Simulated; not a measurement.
# BNH3F3 (SMILES [NH3+][B-](F)(F)F): HF/3-21G

Aim: the vertical singlet–triplet gap of BNH3F3 at HF/3-21G, from 2 runs. 

Program for the calculation: unnamed code.

83 further runs of the same task are left out: 83 set aside as unsound or not needed.

## 1. The system as given

BNH3F3: 8 atoms, total charge 0, spin state singlet. As SMILES, `[NH3+][B-](F)(F)F`. The coordinates come from a PBE0-D4/def2-TZVP relaxation.

Bond lengths: N1–B2 1.674 Å, B2–F3 1.368 Å, B2–F4 1.368 Å, B2–F5 1.368 Å, N1–H6 1.015 Å, N1–H7 1.015 Å, N1–H8 1.015 Å. Some angles: N1–B2–F3 104.1°, N1–B2–F4 104.1°, N1–B2–F5 104.1°, F3–B2–F4 114.2°, F3–B2–F5 114.2°, F4–B2–F5 114.2°, B2–N1–H6 110.1°, B2–N1–H7 110.1°, B2–N1–H8 110.1°, H6–N1–H7 108.9°.

## 2. A single-point energy at HF/3-21G

Contents of job.yaml:

```yaml
crystal:
  periodic: [false, false, false]
  atoms:
    - {symbol: N, position_ang: [-0.501800, -0.052400, 0.645700]}
    - {symbol: B, position_ang: [0.531500, 0.038700, -0.668100]}
    - {symbol: F, position_ang: [1.521100, -0.860400, -0.378100]}
    - {symbol: F, position_ang: [-0.251400, -0.312100, -1.733900]}
    - {symbol: F, position_ang: [0.943600, 1.343300, -0.679400]}
    - {symbol: H, position_ang: [-1.280300, 0.587300, 0.522000]}
    - {symbol: H, position_ang: [-0.006300, 0.194600, 1.496700]}
    - {symbol: H, position_ang: [-0.864300, -0.996100, 0.739300]}
basis:
  gaussian:
    orbitals: 3-21G.json
magnetization:
  spin_polarized: false
  initial_magnetization: 0
hamiltonian:
  xc: hf
accuracy: high
output: {orbitals: {seedname: orbitals}}
```

The basis set 3-21G is read from a file made from the Basis Set Exchange's data (not shown).

Launch:

```console
$ dft run job.yaml --threads 1 --pin off --max-ram 3480MiB --events-out events.jsonl --progress --plain --runs-dir runs
```

The log of the run:

```text
Warning: RAYON_NUM_THREADS=1 ignored (pool sized by the plan → 1); use --threads N
Functional definition: HF
  name "HF"
  exchange = exact_x
  correlation = 0
1171 factors; integrals over basis functions are off by at most 8.4e-9 eV
mean field evaluation 1: about -10266.7278 eV, gradient 3.8e1 eV
mean field evaluation 2: about -10266.9977 eV, gradient 3.9e1 eV
mean field evaluation 4: about -10269.6788 eV, gradient 1.9e0 eV
mean field evaluation 8: about -10269.7091 eV, gradient 1.5e-1 eV
mean field evaluation 16: about -10269.7092 eV, gradient 2.5e-8 eV
mean field -10269.70917189 eV, -377.4048510082 hartree, gradient 2.5e-8 eV, S^2 0.000000; 0 other end points of the search recorded, 0 dependent functions left out
reference -10269.70917189 eV, -377.4048510082 hartree; 21, 21 occupied and 30, 30 virtual orbitals, 1171 factors
Total energy: -10269.70917189 eV, -377.4048510082 hartree
```

Run time: 0.56 s. Hardware: 1 thread of Arm Neoverse V1, shared host; peak memory 0.11 GiB.

## 3. The triplet at the same level

Contents of molecule.yaml:

```yaml
basis:
  gaussian: {orbitals: 3-21G.json}
crystal:
  periodic: [false, false, false]
  atoms:
    - {symbol: "N", position_ang: [-0.501800, -0.052400, 0.645700]}
    - {symbol: B, position_ang: [0.531500, 0.038700, -0.668100]}
    - {symbol: F, position_ang: [1.521100, -0.860400, -0.378100]}
    - {symbol: F, position_ang: [-0.251400, -0.312100, -1.733900]}
    - {symbol: F, position_ang: [0.943600, 1.343300, -0.679400]}
    - {symbol: H, position_ang: [-1.280300, 0.587300, 0.522000]}
    - {symbol: H, position_ang: [-0.006300, 0.194600, 1.496700]}
    - {symbol: H, position_ang: [-0.864300, -0.996100, 0.739300]}
total_charge: 0
magnetization: {spin_polarized: true, initial_magnetization: 2}
hamiltonian: {xc: hf}
accuracy: high
output: {orbitals: {seedname: orbitals}}
```

The basis set 3-21G is read from a file made from the Basis Set Exchange's data (not shown).

Launch:

```console
$ dft run molecule.yaml --threads 1 --pin off --max-ram 3480MiB --events-out events.jsonl --progress --plain --runs-dir runs
```

The log of the run:

```text
Warning: RAYON_NUM_THREADS=1 ignored (pool sized by the plan → 1); use --threads N
[... 4 set-up lines as earlier in the session ...]
1171 factors; integrals over basis functions are off by at most 8.4e-9 eV
mean field evaluation 1: about -10255.7390 eV, gradient 2.4e1 eV
mean field evaluation 2: about -10255.7476 eV, gradient 2.4e1 eV
mean field evaluation 4: about -10258.4694 eV, gradient 2.6e0 eV
mean field evaluation 8: about -10258.5873 eV, gradient 2.6e-1 eV
mean field evaluation 16: about -10258.5891 eV, gradient 2.7e-8 eV
mean field evaluation 32: about -10256.3662 eV, gradient 1.1e1 eV
mean field evaluation 64: about -10257.6852 eV, gradient 7.9e-1 eV
mean field -10258.58909438 eV, -376.9961956969 hartree, gradient 2.7e-8 eV, S^2 2.010189; 0 other end points of the search recorded, 0 dependent functions left out
reference -10258.58909438 eV, -376.9961956969 hartree; 22, 20 occupied and 29, 31 virtual orbitals, 1171 factors
Total energy: -10258.58909438 eV, -376.9961956969 hartree
```

Run time: 1.5 s. Hardware: 1 thread of Arm Neoverse V1, shared host; peak memory 0.14 GiB.

## 4. What came out

At HF/3-21G:

```
                                        quantity          value
                           singlet: total energy  -377.40485 Eh
                            singlet: HOMO energy      -14.78 eV
                            singlet: LUMO energy        5.31 eV
                          singlet: HOMO–LUMO gap       20.09 eV
                           triplet: total energy  -376.99620 Eh
     triplet: HOMO energy (highest over α and β)       -3.15 eV
                                   triplet: ⟨S²⟩          2.010
vertical energy of the triplet above the singlet      11.120 eV
```

At this shape the triplet lies 11.12 eV (1073 kJ/mol) above the singlet.
